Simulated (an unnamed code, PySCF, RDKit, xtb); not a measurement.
# Which structure has the formula [Si2H3S2]−?, part 2 of 2

Given the formula [Si2H3S2]− (charge -1) and nothing else, which arrangement of the atoms is the most stable in the gas at 298.15 K, and what are its properties?

xtb, the unnamed code and PySCF; isolated molecules.

## 10. Zero-point energy and free-energy terms

At 298.15 K and 1 atm, ideal gas, rigid rotor and harmonic oscillator:

```
label                SMILES     spin  point group  lowest mode (cm⁻¹)  zero-point (kcal/mol)  G − E (kcal/mol)
c075a    [SiH3][Si](=S)[S-]  singlet           C1                 18i                   17.2              -2.9
c557a      [SiH-]1S[SiH2]S1  singlet           Cs                 115                   17.5              -1.6
c543a  [S-][Si@@H]1[SiH2]S1  singlet           C1                 136                   17.4              -2.3
c088a        [SiH3]S[Si-]=S  singlet           Cs                  89                   17.5              -2.6
```

Chiral structures get −RT ln 2 for their mirror image.

c075a keeps an imaginary mode, a small one that points to a nearly free motion; the harmonic terms are rough for it.

## 11. Last filter: a higher level

Single points at CCSD(T)/def2-SVPD + MP2/def2-TZVPPD - MP2/def2-SVPD on the refined geometries decide the order.

c075a, CCSD(T)/def2-SVPD:

Input file input.yaml:

```yaml
crystal:
  periodic: [false, false, false]
  atoms:
    - {symbol: S, position_ang: [-1.888716, -0.807349, -2.511134]}
    - {symbol: S, position_ang: [1.129305, 1.397005, -2.674979]}
    - {symbol: Si, position_ang: [-0.261874, 0.298379, 0.556847]}
    - {symbol: Si, position_ang: [-0.329809, 0.285452, -1.807394]}
    - {symbol: H, position_ang: [-1.274552, 1.275060, 1.118066]}
    - {symbol: H, position_ang: [1.069503, 0.707954, 1.146803]}
    - {symbol: H, position_ang: [-0.609915, -1.038656, 1.172976]}
basis:
  gaussian:
    orbitals: def2-SVPD
total_charge: -1
correlation:
  method: ccsd_t
  frozen_orbitals: {H: 0, Si: 5, S: 5}
```

The run is started by

```sh
$ dft run input.yaml --threads 2 --pin off --max-ram 4350MiB --events-out events.jsonl --progress --plain --runs-dir runs
```

What it wrote (excerpt; [...] marks lines left out):

```text
Warning: RAYON_NUM_THREADS=2 ignored (pool sized by the plan → 2); use --threads N
Functional definition: HF
  name "HF"
[...]
1187 factors; integrals over basis functions are off by at most 9.6e-4 eV
[...]
mean field -37398.79754322 eV, -1374.3804598978 hartree, gradient 1.6e-6 eV, S^2 0.000000; 0 other end points of the search recorded, 0 dependent functions left out
20 core orbitals not correlated: weight in the atoms' cores, before any rotation towards them, 1.000 or more for the frozen orbitals, at most 0.000 for the correlated occupied ones
reference -37398.79754322 eV, -1374.3804598978 hartree; 12, 12 occupied and 94, 94 virtual orbitals, 1187 factors
second order -13.07477176 eV of doubles, -0.00000000 eV of singles
cycle   1  -13.88093166 eV  change   -8.1e-1 eV  update   1.2e-1
[...]
cycle  10  -14.42154420 eV  change    1.3e-5 eV  update   1.6e-5
perturbative correction -0.65888840 eV, -0.0242137021 hartree
Total energy: -37413.87797582 eV, -1374.9346555740 hartree
```

Wall time 9 s (2 threads of Intel Xeon Platinum 8488C (Sapphire Rapids), shared host); peak memory 0.59 GiB.

## 12. c075a at MP2/def2-TZVPPD

input.yaml, as its differences from that of step 11:

```diff
@@ -12,6 +12,6 @@
   gaussian:
-    orbitals: def2-SVPD
+    orbitals: def2-TZVPPD.json
 total_charge: -1
 correlation:
-  method: ccsd_t
+  method: mp2
   frozen_orbitals: {H: 0, Si: 5, S: 5}
```

The basis set def2-TZVPPD is read from a file made from the Basis Set Exchange's data (not shown).

The run is started by

```sh
$ dft run input.yaml --threads 2 --pin off --max-ram 4350MiB --events-out events.jsonl --progress --plain --runs-dir runs
```

What it wrote (excerpt; [...] marks lines left out):

```text
Warning: RAYON_NUM_THREADS=2 ignored (pool sized by the plan → 2); use --threads N
[... 2 set-up lines as earlier in the session ...]
[...]
1426 factors; integrals over basis functions are off by at most 1.0e-3 eV
[...]
mean field -37411.39434307 eV, -1374.8433837541 hartree, gradient 1.7e-6 eV, S^2 0.000000; 0 other end points of the search recorded, 0 dependent functions left out
20 core orbitals not correlated: weight in the atoms' cores, before any rotation towards them, 1.000 or more for the frozen orbitals, at most 0.000 for the correlated occupied ones
reference -37411.39434307 eV, -1374.8433837541 hartree; 12, 12 occupied and 217, 217 virtual orbitals, 1426 factors
second order -16.15499246 eV of doubles, -0.00000000 eV of singles
Total energy: -37427.54933553 eV, -1375.4370687767 hartree
```

Wall time 6.9 s (2 threads of Intel Xeon Platinum 8488C (Sapphire Rapids), shared host); peak memory 0.64 GiB.

## 13. c557a at CCSD(T)/def2-SVPD

Input file input.yaml:

```yaml
crystal:
  periodic: [false, false, false]
  atoms:
    - {symbol: S, position_ang: [0.282101, -0.291289, -2.068186]}
    - {symbol: S, position_ang: [-1.993345, 0.441122, 0.252728]}
    - {symbol: Si, position_ang: [-0.966160, -1.559026, -0.500479]}
    - {symbol: Si, position_ang: [-0.176977, 1.191374, -0.594701]}
    - {symbol: H, position_ang: [0.163348, -1.466465, 0.577693]}
    - {symbol: H, position_ang: [-0.329891, 2.585351, -1.184515]}
    - {symbol: H, position_ang: [0.918553, 1.290879, 0.447968]}
basis:
  gaussian:
    orbitals: def2-SVPD
total_charge: -1
correlation:
  method: ccsd_t
  frozen_orbitals: {H: 0, Si: 5, S: 5}
```

The run is started by

```sh
$ dft run input.yaml --threads 2 --pin off --max-ram 4350MiB --events-out events.jsonl --progress --plain --runs-dir runs
```

What it wrote (excerpt; [...] marks lines left out):

```text
Warning: RAYON_NUM_THREADS=2 ignored (pool sized by the plan → 2); use --threads N
[... 2 set-up lines as earlier in the session ...]
[...]
1188 factors; integrals over basis functions are off by at most 1.0e-3 eV
[...]
mean field -37398.48189692 eV, -1374.3688601103 hartree, gradient 2.5e-6 eV, S^2 0.000000; 0 other end points of the search recorded, 0 dependent functions left out
20 core orbitals not correlated: weight in the atoms' cores, before any rotation towards them, 1.000 or more for the frozen orbitals, at most 0.000 for the correlated occupied ones
reference -37398.48189692 eV, -1374.3688601103 hartree; 12, 12 occupied and 94, 94 virtual orbitals, 1188 factors
second order -13.15818400 eV of doubles, -0.00000000 eV of singles
cycle   1  -14.01972577 eV  change   -8.6e-1 eV  update   1.1e-1
[...]
cycle  10  -14.54807498 eV  change    2.7e-5 eV  update   1.8e-5
perturbative correction -0.63575253 eV, -0.0233634745 hartree
Total energy: -37413.66572443 eV, -1374.9268554794 hartree
```

Wall time 6.3 s (2 threads of Intel Xeon Platinum 8488C (Sapphire Rapids), shared host).

## 14. Putting it together

Energies in kcal/mol from c075a; G adds the thermal terms to the CCSD(T)/def2-SVPD + MP2/def2-TZVPPD - MP2/def2-SVPD energy. The columns left of the relaxed level are at the tight-binding geometries.

```
label                SMILES     spin  GFN2-xTB  HF/STO-3G  r2SCAN-D4/def2-SVPD  PBE-D3(BJ)/def2-SVPD  HF/def2-SVPD  MP2/def2-SVPD  CCSD(T)/def2-SVPD + MP2/def2-TZVPPD - MP2/def2-SVPD    G  share at equilibrium     T1
c075a    [SiH3][Si](=S)[S-]  singlet       0.0        0.0                  0.0                   0.0           0.0            0.0                                                  0.0  0.0                87.0 %  0.019
c557a      [SiH-]1S[SiH2]S1  singlet       6.1      -36.5                  7.0                   3.0           7.3            5.4                                                 -0.1  1.1                12.9 %  0.015
c543a  [S-][Si@@H]1[SiH2]S1  singlet       8.9        4.8                  3.9                   4.3           8.5            6.7                                                  3.4  4.0                 0.1 %  0.016
c088a        [SiH3]S[Si-]=S  singlet      11.2        1.0                  9.0                   6.4           7.5            6.0                                                  4.6  4.9               < 0.1 %  0.019
```

Lowest found: c075a, `[SiH3][Si](=S)[S-]`, a singlet of point group C1. Bond lengths: S1–Si4 2.030 Å, S2–Si4 2.029 Å, Si3–Si4 2.365 Å, Si3–H5 1.515 Å, Si3–H6 1.513 Å, Si3–H7 1.513 Å. Angles: S1–Si4–S2 134.3°, S1–Si4–Si3 111.8°, S2–Si4–Si3 113.8°, Si4–Si3–H5 110.8°, Si4–Si3–H6 114.6°, Si4–Si3–H7 113.3°, H5–Si3–H6 105.6°, H5–Si3–H7 105.4°, H6–Si3–H7 106.4°.

```xyz
7

S    -1.8887   -0.8073   -2.5111
S     1.1293    1.3970   -2.6750
Si   -0.2619    0.2984    0.5568
Si   -0.3298    0.2855   -1.8074
H    -1.2746    1.2751    1.1181
H     1.0695    0.7080    1.1468
H    -0.6099   -1.0387    1.1730
```

## 15. Density, orbitals and dipole (PBE0/def2-TZVPD)

Input file input.yaml:

```yaml
crystal:
  periodic: [false, false, false]
  atoms:
    - {symbol: S, position_ang: [-1.888716, -0.807349, -2.511134]}
    - {symbol: S, position_ang: [1.129305, 1.397005, -2.674979]}
    - {symbol: Si, position_ang: [-0.261874, 0.298379, 0.556847]}
    - {symbol: Si, position_ang: [-0.329809, 0.285452, -1.807394]}
    - {symbol: H, position_ang: [-1.274552, 1.275060, 1.118066]}
    - {symbol: H, position_ang: [1.069503, 0.707954, 1.146803]}
    - {symbol: H, position_ang: [-0.609915, -1.038656, 1.172976]}
basis:
  gaussian:
    orbitals: def2-TZVPD
total_charge: -1
hamiltonian:
  xc: pbe0
output: {forces: true, orbitals: {seedname: orbitals}}
```

The run is started by

```sh
$ dft run input.yaml --threads 2 --pin off --max-ram 4350MiB --events-out events.jsonl --progress --plain --runs-dir runs
```

What it wrote (excerpt; [...] marks lines left out):

```text
Warning: RAYON_NUM_THREADS=2 ignored (pool sized by the plan → 2); use --threads N
Functional definition: PBE0
  name "PBE0"
[...]
1375 factors; their error is unknown
[...]
mean field -37465.78875716 eV, -1376.8423416018 hartree, gradient 3.7e-5 eV, S^2 0.000000; 0 other end points of the search recorded, 0 dependent functions left out
[...]
reference -37465.78880764 eV, -1376.8423434570 hartree; 32, 32 occupied and 173, 173 virtual orbitals, 1375 factors
[...]
Atom 2 at    -0.261874     0.298379     0.556847 Å, force    -0.013295     0.010797     0.212502 eV/Å
Atom 3 at    -0.329809     0.285452    -1.807394 Å, force    -0.038026     0.013478    -0.491945 eV/Å
Atom 4 at    -1.274552     1.275060     1.118066 Å, force     0.187443    -0.178510    -0.111552 eV/Å
Atom 5 at     1.069503     0.707954     1.146803 Å, force    -0.249832    -0.081650    -0.115518 eV/Å
Atom 6 at    -0.609915    -1.038656     1.172976 Å, force     0.072433     0.248296    -0.122008 eV/Å
Dipole moment:     0.041773    -0.009329     0.635477 e Å
```

It took 5.7 s on 2 threads of Intel Xeon Platinum 8488C (Sapphire Rapids), shared host; peak memory 0.63 GiB.

## 16. Frequencies after a tight-binding relaxation (GFN2-xTB)

Input file start.xyz:

```xyz
7
c075a
S     -1.888716    -0.807349    -2.511134
S      1.129305     1.397005    -2.674979
Si    -0.261874     0.298379     0.556847
Si    -0.329809     0.285452    -1.807394
H     -1.274552     1.275060     1.118066
H      1.069503     0.707954     1.146803
H     -0.609915    -1.038656     1.172976
```

The run is started by

```sh
$ xtb start.xyz --gfn 2 --ohess tight --chrg -1
```

What it wrote (excerpt; [...] marks lines left out):

```text
[...]
         ::                     SUMMARY                     ::
         :::::::::::::::::::::::::::::::::::::::::::::::::::::
         :: total energy             -11.780060756610 Eh    ::
         :: gradient norm              0.000409376155 Eh/a0 ::
         :: HOMO-LUMO gap              2.384219480835 eV    ::
         ::.................................................::
         :: SCC energy               -11.852447583032 Eh    ::
         :: -> isotropic ES            0.128075167601 Eh    ::
         :: -> anisotropic ES          0.006303583033 Eh    ::
         :: -> anisotropic XC         -0.004120457905 Eh    ::
         :: -> dispersion             -0.007927342481 Eh    ::
         :: repulsion energy           0.072386826422 Eh    ::
         :: add. restraining           0.000000000000 Eh    ::
         :: total charge              -1.000000000000 e     ::
         :::::::::::::::::::::::::::::::::::::::::::::::::::::
[...]
          | TOTAL ENERGY              -11.780060756634 Eh   |
          | TOTAL ENTHALPY            -11.744466161528 Eh   |
          | TOTAL FREE ENERGY         -11.785710235279 Eh   |
          | GRADIENT NORM               0.000409312744 Eh/α |
[...]
```

## 17. Electronic excitations (TD-B3LYP/def2-SVPD)

An in-house driver calls PySCF's response routines at TD-B3LYP/def2-SVPD; it has no typed input.

What it wrote:

```text
coarse grid: 8360 points
cycle   1  E = -1376.7403204395  dE =  2.963e-02  |g| = 4.843e-01  |ddm| = 3.017e+00
cycle   2  E = -1376.5548314844  dE =  1.855e-01  |g| = 8.785e-01  |ddm| = 2.424e+00
cycle   3  E = -1376.8271354398  dE = -2.723e-01  |g| = 1.046e-01  |ddm| = 1.698e+00
cycle   4  E = -1376.8310293221  dE = -3.894e-03  |g| = 3.865e-02  |ddm| = 2.280e-01
cycle   5  E = -1376.8315634913  dE = -5.342e-04  |g| = 8.614e-03  |ddm| = 7.047e-02
cycle   6  E = -1376.8315958066  dE = -3.232e-05  |g| = 1.662e-03  |ddm| = 1.985e-02
cycle   7  E = -1376.8315967855  dE = -9.789e-07  |g| = 3.047e-04  |ddm| = 3.504e-03
final grid: 63464 points
cycle   8  E = -1376.9740519096  dE = -3.337e-06  |g| = 6.726e-04  |ddm| = 2.576e-02
cycle   9  E = -1376.9740515917  dE =  3.179e-07  |g| = 1.137e-03  |ddm| = 2.771e-03
cycle  10  E = -1376.9740520643  dE = -4.726e-07  |g| = 1.217e-04  |ddm| = 1.806e-03
cycle  11  E = -1376.9740520695  dE = -5.174e-09  |g| = 4.446e-05  |ddm| = 2.398e-04
cycle  12  E = -1376.9740520701  dE = -5.634e-10  |g| = 2.249e-05  |ddm| = 9.237e-05
converged SCF energy = -1376.9740520701

Static polarisability (au): isotropic 127.873, principal 89.993 142.552 151.073

Singlet excitations
state   eV       nm        f      main configurations
  1   3.1768    390.3   0.00000   H->L 0.99
  2   3.2298    383.9   0.00008   H-1->L 0.98
  3   3.9386    314.8   0.06780   H-2->L 0.85
  4   4.3302    286.3   0.04321   H->L+1 0.89
  5   4.4041    281.5   0.13273   H-1->L+1 0.95
  6   4.4432    279.0   0.00097   H-2->L+1 0.96
  7   5.0287    246.6   0.01997   H-3->L 0.73, H->L+2 0.14, H->L+3 0.08
  8   5.3017    233.9   0.02857   H-1->L+2 0.62, H->L+2 0.11, H->L+4 0.10

Triplet excitations (Tamm-Dancoff, eV): 2.9462 2.9540 2.9820
```

The roots found:

```
excited state  energy (eV)  strength
            1        3.177    0.0000
            2        3.230    0.0001
            3        3.939    0.0678
            4        4.330    0.0432
            5        4.404    0.1327
            6        4.443    0.0010
            7        5.029    0.0200
            8        5.302    0.0286
```

## 18. NMR shieldings (GIAO PBE0/pcSseg-1)

An in-house driver calls PySCF's response routines at GIAO PBE0/pcSseg-1; it has no typed input.

What it wrote:

```text
coarse grid: 8360 points
cycle   1  E = -1376.6279872502  dE =  3.888e-02  |g| = 4.806e-01  |ddm| = 2.650e+00
cycle   2  E = -1376.5051869289  dE =  1.228e-01  |g| = 8.020e-01  |ddm| = 2.102e+00
cycle   3  E = -1376.7102205134  dE = -2.050e-01  |g| = 8.443e-02  |ddm| = 1.404e+00
cycle   4  E = -1376.7124861754  dE = -2.266e-03  |g| = 3.322e-02  |ddm| = 1.691e-01
cycle   5  E = -1376.7128275185  dE = -3.413e-04  |g| = 4.359e-03  |ddm| = 4.949e-02
cycle   6  E = -1376.7128340052  dE = -6.487e-06  |g| = 1.922e-03  |ddm| = 1.086e-02
final grid: 63464 points
cycle   7  E = -1376.7388728987  dE = -8.105e-06  |g| = 5.656e-03  |ddm| = 1.978e-02
cycle   8  E = -1376.7388616670  dE =  1.123e-05  |g| = 8.086e-03  |ddm| = 1.815e-02
cycle   9  E = -1376.7388805047  dE = -1.884e-05  |g| = 9.831e-04  |ddm| = 1.217e-02
cycle  10  E = -1376.7388808593  dE = -3.546e-07  |g| = 5.926e-05  |ddm| = 1.442e-03
cycle  11  E = -1376.7388808598  dE = -4.416e-10  |g| = 2.248e-05  |ddm| = 9.361e-05
converged SCF energy = -1376.7388808598

GIAO shielding tensors (ppm)
atom      isotropic    diamagn.    paramagn.     s11        s22        s33       span
  0 S      250.314    1058.602    -808.288   -155.687    335.817    570.811    726.498
  1 S      235.553    1058.549    -822.997   -177.951    326.182    558.428    736.379
  2 Si     468.757     880.159    -411.402    429.088    480.533    496.650     67.562
  3 Si     160.723     879.222    -718.500   -124.292    271.941    334.519    458.811
  4 H       27.765      29.541      -1.775     25.400     26.150     31.746      6.346
  5 H       27.923      29.896      -1.974     24.386     26.622     32.759      8.373
  6 H       27.866      29.887      -2.021     24.531     26.688     32.380      7.849
```

Isotropic shieldings, averaged over atoms that the bond graph makes equivalent (absolute, not shifts):

```
     atoms  shielding (ppm)
    S1, S2            242.9
       Si3            468.8
       Si4            160.7
H5, H6, H7            27.85
```

## 19. One electron fewer at the same geometry (PBE0/def2-TZVPD)

input.yaml, as its differences from that of step 15:

```diff
@@ -13,5 +13,6 @@
     orbitals: def2-TZVPD
-total_charge: -1
 hamiltonian:
   xc: pbe0
-output: {forces: true, orbitals: {seedname: orbitals}}
+magnetization:
+  spin_polarized: true
+  initial_magnetization: 1
```

The run is started by

```sh
$ dft run input.yaml --threads 2 --pin off --max-ram 4350MiB --events-out events.jsonl --progress --plain --runs-dir runs
```

What it wrote (excerpt; [...] marks lines left out):

```text
Warning: RAYON_NUM_THREADS=2 ignored (pool sized by the plan → 2); use --threads N
[... 2 set-up lines as earlier in the session ...]
[...]
1375 factors; their error is unknown
[...]
mean field -37461.79081017 eV, -1376.6954197598 hartree, gradient 3.0e-6 eV, S^2 0.761341; 5 other end points of the search recorded, 0 dependent functions left out
reference -37461.79086217 eV, -1376.6954216709 hartree; 32, 31 occupied and 173, 174 virtual orbitals, 1375 factors
Total energy: -37461.79086217 eV, -1376.6954216709 hartree
```

Wall time 44 s (2 threads of Intel Xeon Platinum 8488C (Sapphire Rapids), shared host); peak memory 1.1 GiB.

Difference from the parent: 4.00 eV.

## 20. The triplet at the same geometry (PBE0/def2-TZVPD)

input.yaml, as its differences from that of step 19:

```diff
@@ -13,6 +13,7 @@
     orbitals: def2-TZVPD
+total_charge: -1
+magnetization:
+  spin_polarized: true
+  initial_magnetization: 2
 hamiltonian:
   xc: pbe0
-magnetization:
-  spin_polarized: true
-  initial_magnetization: 1
```

The run is started by

```sh
$ dft run input.yaml --threads 2 --pin off --max-ram 4350MiB --events-out events.jsonl --progress --plain --runs-dir runs
```

What it wrote (excerpt; [...] marks lines left out):

```text
Warning: RAYON_NUM_THREADS=2 ignored (pool sized by the plan → 2); use --threads N
[... 2 set-up lines as earlier in the session ...]
[...]
1375 factors; their error is unknown
[...]
mean field -37462.87839672 eV, -1376.7353878285 hartree, gradient 6.1e-6 eV, S^2 2.011796; 8 other end points of the search recorded, 0 dependent functions left out
reference -37462.87844852 eV, -1376.7353897320 hartree; 33, 31 occupied and 172, 174 virtual orbitals, 1375 factors
Total energy: -37462.87844852 eV, -1376.7353897320 hartree
```

Wall time 51 s (2 threads of Intel Xeon Platinum 8488C (Sapphire Rapids), shared host); peak memory 1.1 GiB.

It lies 2.91 eV above the singlet.

## 21. Stability of the closed-shell solution (PBE0/def2-SVP)

Input file mol.xyz:

```xyz
7
H3S2Si2
S     -1.888716    -0.807349    -2.511134
S      1.129305     1.397005    -2.674979
Si    -0.261874     0.298379     0.556847
Si    -0.329809     0.285452    -1.807394
H     -1.274552     1.275060     1.118066
H      1.069503     0.707954     1.146803
H     -0.609915    -1.038656     1.172976
```

Input file job.py:

```python
from pyscf import gto, dft

mol = gto.Mole()
mol.atom = 'mol.xyz'
mol.verbose = 3
mol.charge = -1
mol.basis = 'def2-svp'
mol.max_memory = 3100
mol.build()

mf = dft.RKS(mol, xc='pbe0')
mf = mf.density_fit(auxbasis='def2-universal-jkfit')
mf.max_cycle = 100
mf.grids.level = 3
mf.kernel()
if not mf.converged:
    mf = mf.newton().run(mf.mo_coeff, mf.mo_occ)

e_tot = mf.e_tot
print('Final energy', e_tot)
mo_i, mo_e, stable_i, stable_e = mf.stability(internal=True, external=True, return_status=True)
print('stable: internal', stable_i, 'external', stable_e)
```

The run is started by

```sh
$ OMP_NUM_THREADS=2 python job.py
```

What it wrote:

```text
converged SCF energy = -1376.35105309637
Final energy -1376.3510530963736
<class 'pyscf.df.df_jk.DFRKS'> wavefunction is stable in the internal stability analysis
<class 'pyscf.df.df_jk.DFRKS'> wavefunction is stable in the real -> complex stability analysis
<class 'pyscf.df.df_jk.DFRKS'> wavefunction is stable in the RHF/RKS -> UHF/UKS stability analysis
stable: internal True external True
```

## 22. Results

What follows sums up all 2 parts.

| quantity | value |
| --- | --- |
| lowest structure found | [SiH3][Si](=S)[S-], singlet, C1 |
| next finalist | [SiH-]1S[SiH2]S1, singlet, 1.1 kcal/mol higher in G |
| share at equilibrium, among the finalists | 87.0 % |
| funnel | 141 starts, 96 minima at GFN2-xTB, 10 screening runs, 4 rescued, 6 relaxed, 4 ranked |
| harmonic wavenumbers, lowest and highest (PBE-D3(BJ)/def2-SVPD) | 18i and 2112 cm⁻¹ |
| rotational constants, same geometry | 0.07655, 0.07294, 0.03784 cm⁻¹ |
| HOMO energy (PBE0/def2-TZVPD) | -2.32 eV |
| LUMO energy (PBE0/def2-TZVPD) | 2.26 eV |
| HOMO–LUMO gap (to an unbound level, set by the basis) (PBE0/def2-TZVPD) | 4.59 eV |
| lowest excitation (TD-B3LYP/def2-SVPD) | 3.18 eV (f = 0.000) |
| strongest of the states computed, same level | 4.40 eV (f = 0.133) |
| lowest triplet excitation, same level, Tamm-Dancoff | 2.95 eV |
| vertical detachment energy | 4.00 eV |
| vertical triplet less singlet | +2.91 eV |

The lowest structure found is `[SiH3][Si](=S)[S-]`. Its margin of 1.1 kcal/mol is inside the likely error of CCSD(T)/def2-SVPD + MP2/def2-TZVPPD - MP2/def2-SVPD with harmonic terms (about 1.5 kcal/mol), so the order of the first two is not settled. The thermal terms turn the order: in electronic energy alone `[SiH-]1S[SiH2]S1` is lowest. With modes this soft, harmonic terms can't settle so small a difference. GFN2-xTB, r2SCAN-D4/def2-SVPD, PBE-D3(BJ)/def2-SVPD, HF/def2-SVPD and MP2/def2-SVPD already put its bonding pattern lowest among the structures in one piece; HF/STO-3G favours the singlet [SiH-]1S[SiH2]S1. In an anion, excitations above the detachment energy lie in the continuum and hang on the basis, so they needn't be bound states. The search is not exhaustive (a finite list of starts, one conformer a finalist), so a lower isomer can't be ruled out. Patterns outside the rules of the enumeration were met only by chance.
